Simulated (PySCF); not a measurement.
# C6H9FO: a tour of settings, part 2 of 2

PySCF 2.14.0. Atoms count from 0. The steps go on from the part before.

### Step 4. Shielding tensors: PBE0/pcSseg-0

The job: settings as JSON, then the geometry in Å.

```
{"job": {"kind": "nmr", "xc": "PBE0", "basis": "pcSseg-0", "pop": true, "gauge": [0, 0, 50], "scf": {"max_cycle": 92}}, "charge": 0, "multiplicity": 1}
C      2.409854    -1.533777    -0.012352
C      2.099070    -0.517209     0.767368
F      3.067492     0.362010     1.128086
C      0.752804    -0.153969     1.311885
C      0.195265     1.011222     0.542735
C     -0.865306     0.932133    -0.249268
O     -1.578701    -0.217108    -0.418027
C     -2.680530    -0.121006    -1.286090
H      1.659589    -2.238475    -0.314273
H      3.414092    -1.683924    -0.366354
H      0.864113     0.122806     2.364194
H      0.079742    -1.004214     1.223488
H      0.720208     1.948615     0.627001
H     -1.224440     1.797521    -0.795241
H     -3.151328    -1.102517    -1.296164
H     -3.403428     0.623117    -0.934522
H     -2.365493     0.139758    -2.302375
```

Level: common gauge origin PBE0/pcSseg-0 NMR shielding, non-relativistic, gas phase.

Standard output:

```text
final grid: 138408 points
cycle   1  E = -407.5897327172  dE =  1.032e+00  |g| = 5.971e-01  |ddm| = 4.070e+00
cycle   2  E = -407.5279564209  dE =  6.178e-02  |g| = 8.448e-01  |ddm| = 1.408e+00
cycle   3  E = -407.6622119126  dE = -1.343e-01  |g| = 8.084e-02  |ddm| = 7.858e-01
cycle   4  E = -407.6633066145  dE = -1.095e-03  |g| = 4.957e-02  |ddm| = 1.540e-01
cycle   5  E = -407.6638833274  dE = -5.767e-04  |g| = 1.240e-02  |ddm| = 6.137e-02
cycle   6  E = -407.6639224192  dE = -3.909e-05  |g| = 1.190e-03  |ddm| = 1.372e-02
cycle   7  E = -407.6639226806  dE = -2.614e-07  |g| = 7.736e-04  |ddm| = 2.103e-03
cycle   8  E = -407.6639228148  dE = -1.342e-07  |g| = 1.382e-04  |ddm| = 8.077e-04
cycle   9  E = -407.6639228189  dE = -4.161e-09  |g| = 4.918e-05  |ddm| = 1.969e-04
cycle  10  E = -407.6639228195  dE = -5.363e-10  |g| = 1.120e-05  |ddm| = 6.439e-05
converged SCF energy = -407.6639228195

GIAO shielding tensors (ppm)
atom      isotropic    diamagn.    paramagn.     s11        s22        s33       span
  0 C     -649.896   -1009.253     359.357  -1511.562  -1130.326    692.201   2203.762
  1 C      283.386     649.644    -366.258   -307.685    245.387    912.455   1220.140
  2 F      535.321    1267.425    -732.104    215.090    358.560   1032.312    817.221
  3 C     1224.790    2245.801   -1021.011    247.916   1230.029   2196.426   1948.510
  4 C      680.829    1015.459    -334.631   -271.078    669.209   1644.354   1915.432
  5 C     -256.788    -306.601      49.814  -1370.116   -326.516    926.269   2296.385
  6 O      195.118     702.777    -507.659  -1441.706    348.439   1678.621   3120.328
  7 C     -874.025   -1221.898     347.873  -1797.262  -1564.559    739.745   2537.008
  8 H     -827.354   -1337.080     509.726  -2162.191  -1480.412   1160.541   3322.733
  9 H    -1112.908   -1742.942     630.034  -2540.760  -1804.949   1006.987   3547.747
 10 H     2556.556    4435.226   -1878.671     90.965   3595.848   3982.853   3891.888
 11 H      791.206    1318.140    -526.934   -953.059    811.584   2515.094   3468.152
 12 H      350.670     454.150    -103.480  -1487.891    383.808   2156.093   3643.985
 13 H    -1089.401   -1884.622     795.221  -2634.954  -1709.018   1075.770   3710.725
 14 H     -506.109    -760.860     254.751  -2245.363   -791.032   1518.067   3763.430
 15 H      108.857     257.524    -148.667  -1646.950     93.335   1880.185   3527.136
 16 H    -2296.091   -3813.207    1517.116  -3582.656  -3408.266    102.649   3685.305
```

Wall time 3.5 s (1 thread of AMD EPYC 9R45, shared host); peak memory 0.6 GiB.

It converged, yet the result is unsound: a common gauge origin replaces GIAOs, so the shieldings depend on where the origin lies.

### Step 5. Ultraviolet spectrum: BP86/3-21G

The job, as its differences from that of step 4:

```diff
@@ -1,2 +1,2 @@
-{"job": {"kind": "nmr", "xc": "PBE0", "basis": "pcSseg-0", "pop": true, "gauge": [0, 0, 50], "scf": {"max_cycle": 92}}, "charge": 0, "multiplicity": 1}
+{"job": {"kind": "uv", "xc": "BP86", "basis": "3-21G", "nstates": 25, "ntriplets": 5, "tda": false, "scf": {"aux": "def2-qzvpp-jkfit"}, "grid": 4}, "charge": 0, "multiplicity": 1}
 C      2.409854    -1.533777    -0.012352
```

Level: TDDFT BP86/3-21G, vertical, gas phase, core orbitals frozen in the response.

Standard output:

```text
final grid: 370120 points
cycle   1  E = -406.7015837118  dE =  7.433e-01  |g| = 7.248e-01  |ddm| = 4.070e+00
cycle   2  E = -406.4816374749  dE =  2.199e-01  |g| = 1.266e+00  |ddm| = 2.032e+00
cycle   3  E = -406.7980005770  dE = -3.164e-01  |g| = 2.345e-01  |ddm| = 1.329e+00
cycle   4  E = -406.8100538732  dE = -1.205e-02  |g| = 9.386e-02  |ddm| = 3.521e-01
cycle   5  E = -406.8120563983  dE = -2.003e-03  |g| = 3.478e-02  |ddm| = 1.299e-01
cycle   6  E = -406.8123793682  dE = -3.230e-04  |g| = 6.840e-03  |ddm| = 4.011e-02
cycle   7  E = -406.8123887326  dE = -9.364e-06  |g| = 2.999e-03  |ddm| = 9.932e-03
cycle   8  E = -406.8123907161  dE = -1.983e-06  |g| = 8.720e-04  |ddm| = 3.872e-03
cycle   9  E = -406.8123909054  dE = -1.893e-07  |g| = 1.983e-04  |ddm| = 1.084e-03
cycle  10  E = -406.8123909140  dE = -8.619e-09  |g| = 7.702e-05  |ddm| = 2.742e-04
cycle  11  E = -406.8123909151  dE = -1.140e-09  |g| = 1.393e-05  |ddm| = 1.082e-04
cycle  12  E = -406.8123909152  dE = -5.696e-11  |g| = 3.370e-06  |ddm| = 2.662e-05
converged SCF energy = -406.8123909152

Static polarisability (au): isotropic 63.650, principal 42.140 63.957 84.852

Singlet excitations
state   eV       nm        f      main configurations
  1   5.2141    237.8   0.06826   H->L 0.67, H->L+1 0.29
  2   5.7611    215.2   0.03103   H-1->L 0.64, H-1->L+1 0.26
  3   6.7708    183.1   0.31456   H->L+1 0.48, H->L 0.20, H->L+2 0.11
  4   7.0730    175.3   0.06295   H->L+2 0.84
  5   7.4487    166.5   0.03241   H-2->L 0.89
  6   7.5441    164.3   0.03551   H-1->L+2 0.76, H-1->L+1 0.09
  7   7.6515    162.0   0.00426   H->L+3 0.65, H-3->L 0.26
  8   7.7041    160.9   0.00655   H-3->L 0.70, H->L+3 0.24
  9   7.9790    155.4   0.02663   H->L+4 0.72, H-1->L+1 0.08
 10   8.0670    153.7   0.22155   H-1->L+1 0.26, H->L+4 0.25, H-1->L 0.14
 11   8.2919    149.5   0.00910   H-2->L+1 0.48, H-4->L 0.33
 12   8.3258    148.9   0.02440   H-2->L+1 0.30, H-4->L 0.29, H-3->L+1 0.15
 13   8.4282    147.1   0.02192   H-1->L+3 0.87
 14   8.4618    146.5   0.00990   H->L+5 0.82, H-3->L+1 0.10
 15   8.5124    145.7   0.00374   H-3->L+1 0.63, H-4->L 0.13, H-4->L+1 0.11
 16   8.6227    143.8   0.02135   H->L+6 0.81, H-1->L+4 0.13
 17   8.6384    143.5   0.00135   H-1->L+4 0.84, H->L+6 0.12
 18   8.8048    140.8   0.00153   H->L+7 0.83, H-5->L 0.12
 19   8.9073    139.2   0.00305   H-5->L 0.81, H->L+7 0.12
 20   9.1015    136.2   0.00409   H-1->L+5 0.90
 21   9.1411    135.6   0.01001   H-6->L 0.71, H-4->L+1 0.12
 22   9.2020    134.7   0.04184   H-7->L 0.29, H-4->L+1 0.25, H->L+8 0.22
 23   9.2848    133.5   0.00158   H-1->L+6 0.62, H-7->L 0.16, H->L+8 0.14
 24   9.3070    133.2   0.00810   H->L+8 0.33, H-7->L 0.29, H-1->L+6 0.25
 25   9.4145    131.7   0.02058   H->L+9 0.76, H-7->L 0.10

Triplet excitations (Tamm-Dancoff, eV): 4.1751 4.6501 5.3202 5.9409 6.7406
```

Run time: 16 s. Hardware: 1 thread of AMD EPYC 9R45, shared host; peak memory 0.5 GiB.

Frontier orbitals and where they lie:

```csv
orbital,eV,atoms
HOMO−3,-7.70,"F2 58 %, C3 11 %, O6 7 %"
HOMO−2,-7.51,"O6 61 %, H13 8 %, C7 6 %"
HOMO−1,-5.57,"C0 48 %, C1 22 %, F2 19 %"
HOMO,-4.89,"C4 37 %, O6 33 %, C5 15 %"
LUMO,-0.13,"C5 25 %, C0 22 %, C4 20 %"
LUMO+1,0.69,"C1 27 %, C4 23 %, C0 20 %"
LUMO+2,2.02,"C7 32 %, O6 17 %, C5 13 %"
```

With each of the 25 states as a Gaussian band of 0.4 eV half-width at 1/e, the curve within the window shown has maxima at 236 nm (ε 3,000), 182 nm (ε 14,000), 154 nm (ε 12,000), 135 nm (ε 3,500) L/(mol cm). Beyond the last state computed it falls off for lack of states. The curve at chosen wavelengths:

```csv
nm,ε (L/mol/cm)
128,1010
134,3418
139,3124
145,5397
151,11222
156,11541
162,7153
167,5788
173,8445
179,13344
184,14143
190,9550
196,4191
201,1881
207,1250
213,1526
218,1877
224,2336
230,2785
235,2983
241,2823
246,2377
252,1669
258,1013
263,606
269,295
```

Further results of this job:

```csv
property,computed
dipole moment (D),2.91
polarisability (Å³),9.43
HOMO–LUMO gap (eV),4.76
−ε(HOMO) (eV),4.89
```

### Step 6. Outcome

This closing draws on all 2 parts.

| quantity | value |
| --- | --- |
| lowest singlet (BP86/3-21G) | 5.21 eV (238 nm), f = 0.068 |
| brightest single state of those computed | state 3, 6.77 eV, f = 0.315 |
| lowest triplet | 4.18 eV |
| property runs in this session | 4, of which 0 failed and 3 gave unsound results |

In words: Single values in the summary come from the first sound run of each kind (BP86/3-21G), which need not be the best level. The first singlet state (HOMO→LUMO 0.67, HOMO→LUMO+1 0.29) lies at 5.21 eV and is bright; of the 25 states computed, the strongest absorption comes from state 3 at 6.77 eV. The lowest triplet lies 1.04 eV below the lowest singlet (triplets in Tamm-Dancoff, singlets in full TDDFT). At BP86/3-21G, states above −ε(HOMO) (4.89 eV) lie where TDDFT describes them poorly and they hang on the basis; all those computed, the lowest too, are among them. The basis of BP86/3-21G has no diffuse functions, so Rydberg states are missing and the high states are unreliable.
